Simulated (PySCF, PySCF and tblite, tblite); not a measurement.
# C5H9BOSi: a path driven as rotation about a bond, and NMR exchange, part 2 of 2

PySCF and tblite. Atoms count from 0.

## (8) Shieldings, end: PBE0/pcSseg-1

Job settings and geometry (Å):

```
{"job": {"kind": "nmr", "xc": "PBE0", "basis": "pcSseg-1", "pop": false}, "charge": 0, "multiplicity": 1}
C      3.080828     0.239275    -0.665184
B      2.202351     0.255236     0.639506
C      0.681516     0.117504     0.579285
C     -0.199247    -0.043294    -0.473220
C     -1.510411    -0.118962     0.048783
Si    -3.112361    -0.337817    -0.890736
C     -1.334715     0.003716     1.404858
O     -0.056223     0.142667     1.733111
H      3.801014    -0.577410    -0.624776
H      3.676627     1.148908    -0.733228
H      2.520882     0.140265    -1.590314
H      2.713883     0.373843     1.687430
H      0.064419    -0.102062    -1.510286
H     -3.283512     0.784517    -1.817579
H     -4.214229    -0.373403     0.072009
H     -3.056127    -1.592049    -1.646785
H     -2.054096     0.003283     2.202212
```

Output:

```text
coarse grid: 14808 points
cycle   1  E = -584.8578286595  dE =  1.123e+00  |g| = 5.040e-01  |ddm| = 3.755e+00
cycle   2  E = -584.8321348777  dE =  2.569e-02  |g| = 6.314e-01  |ddm| = 9.148e-01
cycle   3  E = -584.9170577227  dE = -8.492e-02  |g| = 1.137e-01  |ddm| = 5.044e-01
cycle   4  E = -584.9192657823  dE = -2.208e-03  |g| = 4.868e-02  |ddm| = 1.070e-01
cycle   5  E = -584.9197704144  dE = -5.046e-04  |g| = 1.451e-02  |ddm| = 5.145e-02
cycle   6  E = -584.9198220008  dE = -5.159e-05  |g| = 5.146e-03  |ddm| = 1.842e-02
cycle   7  E = -584.9198282797  dE = -6.279e-06  |g| = 1.378e-03  |ddm| = 4.905e-03
final grid: 138736 points
cycle   8  E = -584.9745991837  dE = -2.553e-05  |g| = 1.089e-02  |ddm| = 3.003e-02
cycle   9  E = -584.9745591317  dE =  4.005e-05  |g| = 1.805e-02  |ddm| = 1.846e-02
cycle  10  E = -584.9746219977  dE = -6.287e-05  |g| = 2.505e-03  |ddm| = 1.259e-02
cycle  11  E = -584.9746235359  dE = -1.538e-06  |g| = 2.796e-04  |ddm| = 2.364e-03
cycle  12  E = -584.9746235494  dE = -1.342e-08  |g| = 1.379e-04  |ddm| = 3.297e-04
cycle  13  E = -584.9746235540  dE = -4.613e-09  |g| = 2.740e-05  |ddm| = 1.383e-04
cycle  14  E = -584.9746235542  dE = -1.687e-10  |g| = 6.807e-06  |ddm| = 3.097e-05
converged SCF energy = -584.9746235542

GIAO shielding tensors (ppm)
atom      isotropic    diamagn.    paramagn.     s11        s22        s33       span
  0 C      176.950     252.984     -76.034    152.741    185.317    192.793     40.052
  1 B       37.975     191.326    -153.351    -26.757     15.862    124.820    151.577
  2 C       12.280     255.211    -242.931    -71.463     13.082     95.221    166.684
  3 C       43.743     256.321    -212.577    -55.908     31.587    155.550    211.458
  4 C       70.931     260.900    -189.969     -9.319     48.817    173.294    182.613
  5 Si     435.080     880.536    -445.456    416.805    424.547    463.886     47.081
  6 C       23.045     252.862    -229.817    -67.189     38.592     97.731    164.920
  7 O       -8.165     399.215    -407.380   -182.061    -78.190    235.757    417.818
  8 H       30.707      28.449       2.258     26.843     28.389     36.890     10.047
  9 H       30.676      28.354       2.321     26.813     28.361     36.853     10.041
 10 H       30.403      33.697      -3.294     25.582     30.457     35.171      9.589
 11 H       24.756      30.321      -5.565     20.883     25.149     28.235      7.352
 12 H       23.673      35.560     -11.886     21.010     21.546     28.463      7.453
 13 H       27.133      28.494      -1.361     23.682     25.465     32.251      8.569
 14 H       27.265      28.157      -0.893     23.420     26.203     32.171      8.751
 15 H       27.135      28.517      -1.381     23.661     25.499     32.246      8.585
 16 H       23.756      31.329      -7.573     20.476     23.967     26.826      6.349
```

It took 24 s on 1 thread of Arm Neoverse V1, shared host; peak memory 0.86 GiB.

In short: HOMO -7.14 eV, LUMO -1.66 eV; dipole 1.21 D.

## (9) The path in numbers

Job settings and geometry (Å):

```
{"job": {"smiles": "CBc1cc([SiH3])co1", "charge": 0, "mult": 1, "motion": "rotation", "what": "aryl or vinyl borane", "atoms": [1, 2], "drives": [{"terms": [["t", [0, 1, 2, 3], 0.25], ["t", [0, 1, 2, 7], 0.25], ["t", [11, 1, 2, 3], 0.25], ["t", [11, 1, 2, 7], 0.25]], "by": 180, "n": 12}], "study": "path", "level": {"kind": "nmr", "xc": "PBE0", "basis": "pcSseg-1"}, "fields": [60, 500, 700], "first": 0, "seed": 461, "kind": "path"}, "charge": 0, "multiplicity": 1}
C      3.333520     0.014013     0.351937
B      2.122848     0.630726    -0.439735
C      0.688558     0.175807    -0.174410
C     -0.505974     0.572386    -0.744982
C     -1.553534    -0.160639    -0.142420
Si    -3.385901    -0.059169    -0.502094
C     -0.913025    -0.964952     0.767338
O      0.401206    -0.780686     0.761616
H      3.044713    -0.724291     1.094994
H      3.902529     0.793949     0.857394
H      4.035169    -0.460445    -0.334067
H      2.297265     1.454280    -1.254871
H     -0.613534     1.311541    -1.513620
H     -3.849518     1.308263    -0.252611
H     -4.082632    -0.999723     0.377148
H     -3.620216    -0.408434    -1.905898
H     -1.308474    -1.690597     1.453195
```

Output:

```text
stationary points (kcal/mol above the start)
  n  kind          group   xTB      DFT    lowest mode
  0  minimum      Cs       0.00     0.00      40.9
  1  saddle       C1       8.01    13.84    -157.1
  2  minimum      Cs       0.11     0.35      39.4

GFN2-xTB energies: T/K, barrier G, reaction G (kcal/mol), k forward, k back (1/s)
 150.00     7.37     0.06        113        138
 200.00     7.42     0.03   6.43e+04   6.99e+04
 250.00     7.49     0.00   2.97e+06      3e+06
 298.15     7.56    -0.02   3.59e+07   3.45e+07
 350.00     7.64    -0.06   2.47e+08   2.28e+08
 400.00     7.73    -0.09   9.95e+08   8.92e+08
 500.00     7.93    -0.15    7.1e+09   6.11e+09

PBE0/pcSseg-1 + D3(BJ) energies: T/K, barrier G, reaction G (kcal/mol), k forward, k back (1/s)
 150.00    13.21     0.30   3.58e-07   9.67e-07
 200.00    13.26     0.27     0.0271     0.0535
 250.00    13.32     0.24       23.6       38.4
 298.15    13.39     0.21    1.9e+03   2.72e+03
 350.00    13.48     0.18   5.62e+04    7.3e+04
 400.00    13.57     0.15   6.46e+05   7.81e+05
 500.00    13.77     0.09      2e+07   2.18e+07
```

Hardware: 1 thread of Arm Neoverse V1, shared host.

Barriers by level (kcal/mol; entropies in cal/(mol K)). Zero-point and thermal terms come from xTB in every row. ΔG‡ leaves symmetry out; the rate counts equivalent paths (a factor of 2); effective ΔG‡, where given, is the barrier that would give that rate by Eyring's equation alone:

| level | ΔE‡ | with zero-point | ΔH‡ | ΔS‡ | ΔG‡ (298 K) | ΔE of reaction | k at 298 K (1/s) | effective ΔG‡ |
| --- | --- | --- | --- | --- | --- | --- | --- | --- |
| GFN2-xTB | 8.01 | 7.32 | 7.00 | -1.9 | 7.56 | 0.11 | 3.6e+07 | 7.15 |
| PBE0/pcSseg-1 + D3(BJ) | 13.84 | 13.15 | 12.83 | -1.9 | 13.39 | 0.35 | 1.9e+03 | 12.98 |

Sites that the driver pairs across this motion, and where their lines would merge (no couplings; faster rotations or exchange between molecules can average them sooner):

| nucleus | sites: shielding (ppm) | proton frequency (MHz) | spread (Hz) | coalescence (K) | lines at 298 K |
| --- | --- | --- | --- | --- | --- |
| 17O | O7: 1.8; O7 (end): -8.2 | 700 | 947 | 293 | – |
| 13C | C3: 39.1; C3 (end): 43.7 | 700 | 810 | 291 | – |
| 1H | H12: 23.98; H12 (end): 23.67 | 700 | 217 | 275 | – |
| 13C | C0: 177.9; C0 (end): 176.9 | 700 | 174 | 273 | – |
| 13C | C6: 23.9; C6 (end): 23.0 | 700 | 154 | 271 | – |
| 13C | C4: 70.2; C4 (end): 70.9 | 700 | 126 | 269 | – |
| 13C | C2: 12.9; C2 (end): 12.3 | 700 | 103 | 267 | – |
| 1H | H11: 24.87; H11 (end): 24.76 | 700 | 80 | 264 | – |

Rows that set an atom against itself at the end compare its shielding in the two forms.

Lines of quadrupolar nuclei are broad, so their coalescence could hardly be seen.

## (10) What came out

The summary covers parts 1 to 2.

| quantity | value |
| --- | --- |
| barrier (PBE0/pcSseg-1 + D3(BJ)) | ΔE‡ 13.8, ΔG‡(298 K) 13.4 kcal/mol |
| barrier (GFN2-xTB) | ΔE‡ 8.0 kcal/mol |
| rate at 298 K | 1.9e+03 s⁻¹ |
| end of the path | 0.3 kcal/mol from the start |

In words: DFT puts the top 13.8 kcal/mol above the start (xTB: 8.0); the rate from the DFT barrier is 1.9e+03 s⁻¹ at 298 K. An error of 1.4 kcal/mol changes that rate tenfold.
